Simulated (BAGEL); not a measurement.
**AlHBrO (SMILES [OH][Al][Br]): UHF/def2-SVPD (density fitting with qzvpp-jkfit)**

Aim: the vertical ionisation energy of AlHBrO at UHF/def2-SVPD (density fitting with qzvpp-jkfit), from 2 runs. 

The results are computed with BAGEL 1.2.2.

4 further runs of the same task are left out: 1 for a known fault of the program, 3 that didn't finish. Runs told in other sessions of the task aren't counted.

## 1. The system as given

AlHBrO: 4 atoms, total charge 0, spin state doublet. As SMILES, `[OH][Al][Br]`. The coordinates come from a PBE0-D4/def2-TZVP relaxation.

Bond lengths: O1–Al2 1.695 Å, Al2–Br3 2.270 Å, O1–H4 0.957 Å. Angles: O1–Al2–Br3 116.9°, Al2–O1–H4 123.5°.

## 2. A single-point energy at UHF/def2-SVPD (density fitting with qzvpp-jkfit)

File input.json:

```json
{ "bagel" : [

{
  "title" : "molecule",
  "basis" : "def2-svpd.json",
  "df_basis" : "qzvpp-jkfit",
  "angstrom" : true,
  "geometry" : [
    { "atom" : "O", "xyz" : [   -0.417900,    0.558200,   -0.729100 ] },
    { "atom" : "Al", "xyz" : [   -0.100700,   -0.215000,    0.745000 ] },
    { "atom" : "Br", "xyz" : [    1.740900,   -1.539700,    0.836000 ] },
    { "atom" : "H", "xyz" : [   -1.166700,    1.136400,   -0.872200 ] }
  ]
},
{
  "title" : "uhf",
  "nopen" : 1
},
{
  "title" : "print",
  "file" : "orbitals.molden",
  "orbitals" : true
}

]}
```

The basis set def2-SVPD is read from a file made from the Basis Set Exchange's data (not shown).

Launch:

```console
BAGEL_NUM_THREADS=1 BAGEL input.json > input.out
```

Standard output:

```text
* using 1 threads per process

  ===============================================================
  ===============================================================

  *** Geometry ***

  { "atom" : "O", "xyz" : [     -0.789717,      1.054845,     -1.377799 ] },
  { "atom" : "Al", "xyz" : [     -0.190295,     -0.406291,      1.407846 ] },
  { "atom" : "Br", "xyz" : [      3.289824,     -2.909611,      1.579811 ] },
  { "atom" : "H", "xyz" : [     -2.204743,      2.147485,     -1.648219 ] },

  Number of auxiliary basis functions:      489

  Since a DF basis is specified, we compute 2- and 3-index integrals:
    o Being stored without compression. Storage requirement is 0.036 GB

  Number of basis functions:       96
  Number of electrons      :       57

    * METHOD: MOLECULE                             0.21

  *** Open-shell HF ***

  === Nuclear Repulsion ===
   193.8399248769

      * DIIS with orbital gradients will be used.

  === UHF iteration (def2-svpd.json) ===
      0      -2889.16321028          0.04402908           0.15
      1      -2889.28459110          0.04037379           0.15
      2      -2889.36073163          0.02708115           0.14
      3      -2889.43775071          0.00155732           0.14
      4      -2889.43920220          0.00060506           0.14
      5      -2889.43947088          0.00024060           0.14
      6      -2889.43953948          0.00006137           0.14
      7      -2889.43954911          0.00002052           0.14
      8      -2889.43955062          0.00001049           0.15
      9      -2889.43955107          0.00000551           0.14
     10      -2889.43955118          0.00000257           0.14
     11      -2889.43955119          0.00000072           0.14
     12      -2889.43955119          0.00000031           0.14
     13      -2889.43955119          0.00000014           0.15
     14      -2889.43955119          0.00000005           0.14
     15      -2889.43955119          0.00000003           0.14
     16      -2889.43955119          0.00000002           0.15
     17      -2889.43955119          0.00000001           0.15
     18      -2889.43955119          0.00000000           0.15
    * SCF iteration converged.

    * S^2 (UHF) is 0.7534

    * Permanent dipole moment:
           (    0.985147,    -0.575296,    -0.308001) a.u.

    * METHOD: UHF                                  2.92

    * METHOD: PRINT                                0.01

  ===============================================================
```

Wall time 3.3 s (1 thread of Intel Xeon 6975P-C (Granite Rapids), shared host).

## 3. The singlet cation

File calc.json:

```json
{ "bagel" : [

{
  "title" : "molecule",
  "basis" : "def2-svpd.json",
  "df_basis" : "qzvpp-jkfit",
  "angstrom" : "true",
  "geometry" : [
    { "atom" : "O", "xyz" : [      -0.417900,       0.558200,      -0.729100 ] },
    { "atom" : "Al", "xyz" : [      -0.100700,      -0.215000,       0.745000 ] },
    { "atom" : "Br", "xyz" : [       1.740900,      -1.539700,       0.836000 ] },
    { "atom" : "H", "xyz" : [      -1.166700,       1.136400,      -0.872200 ] }
  ]
},

{
  "title" : "hf",
  "charge" : 1
},

{
  "title" : "print",
  "file" : "orbitals.molden",
  "orbitals" : "true"
}

]}
```

The basis set def2-SVPD is read from a file made from the Basis Set Exchange's data (not shown).

Launch:

```console
BAGEL_NUM_THREADS=1 BAGEL calc.json > calc.out
```

Standard output:

```text
* using 1 threads per process

  ===============================================================
  ===============================================================

  *** Geometry ***

  { "atom" : "O", "xyz" : [     -0.789717,      1.054845,     -1.377799 ] },
  { "atom" : "Al", "xyz" : [     -0.190295,     -0.406291,      1.407846 ] },
  { "atom" : "Br", "xyz" : [      3.289824,     -2.909611,      1.579811 ] },
  { "atom" : "H", "xyz" : [     -2.204743,      2.147485,     -1.648219 ] },

  Number of auxiliary basis functions:      489

  Since a DF basis is specified, we compute 2- and 3-index integrals:
    o Being stored without compression. Storage requirement is 0.036 GB

  Number of basis functions:       96
  Number of electrons      :       57

    * METHOD: MOLECULE                             0.17

  *** RHF ***

  === Nuclear Repulsion ===
   193.8399248769

      * DIIS with orbital gradients will be used.

  === RHF iteration (def2-svpd.json) ===
      0      -2888.89533276          0.02181594           0.07
      1      -2888.97951939          0.02088690           0.07
      2      -2889.13018929          0.00120856           0.07
      3      -2889.13144868          0.00049364           0.07
      4      -2889.13165565          0.00016000           0.07
      5      -2889.13169162          0.00006087           0.07
      6      -2889.13170165          0.00003028           0.07
      7      -2889.13170466          0.00001117           0.07
      8      -2889.13170494          0.00000507           0.07
      9      -2889.13170496          0.00000153           0.07
     10      -2889.13170496          0.00000059           0.07
     11      -2889.13170496          0.00000025           0.07
     12      -2889.13170496          0.00000008           0.07
     13      -2889.13170496          0.00000004           0.07
     14      -2889.13170496          0.00000002           0.07
     15      -2889.13170496          0.00000001           0.07
     16      -2889.13170496          0.00000000           0.07
    * SCF iteration converged.

    * Permanent dipole moment:
           (    2.797482,    -1.523701,    -1.169008) a.u.

    * METHOD: HF                                   1.40

    * METHOD: PRINT                                0.01

  ===============================================================
```

It took 1.8 s on 1 thread of Intel Xeon 6975P-C (Granite Rapids), shared host.

## 4. Outcome

At UHF/def2-SVPD (density fitting with qzvpp-jkfit):

| quantity | value |
| --- | --- |
| doublet AlHBrO: total energy | -2889.43955 Eh |
| doublet AlHBrO: dipole moment | 3.00 D |
| doublet AlHBrO: ⟨S²⟩ | 0.753 |
| singlet cation: total energy | -2889.13170 Eh |
| singlet cation: HOMO energy | -17.08 eV |
| singlet cation: LUMO energy | -7.68 eV |
| singlet cation: HOMO–LUMO gap | 9.40 eV |
| vertical ionisation energy (to the singlet cation) | 8.377 eV |

The vertical ionisation energy comes to 8.38 eV (808 kJ/mol).
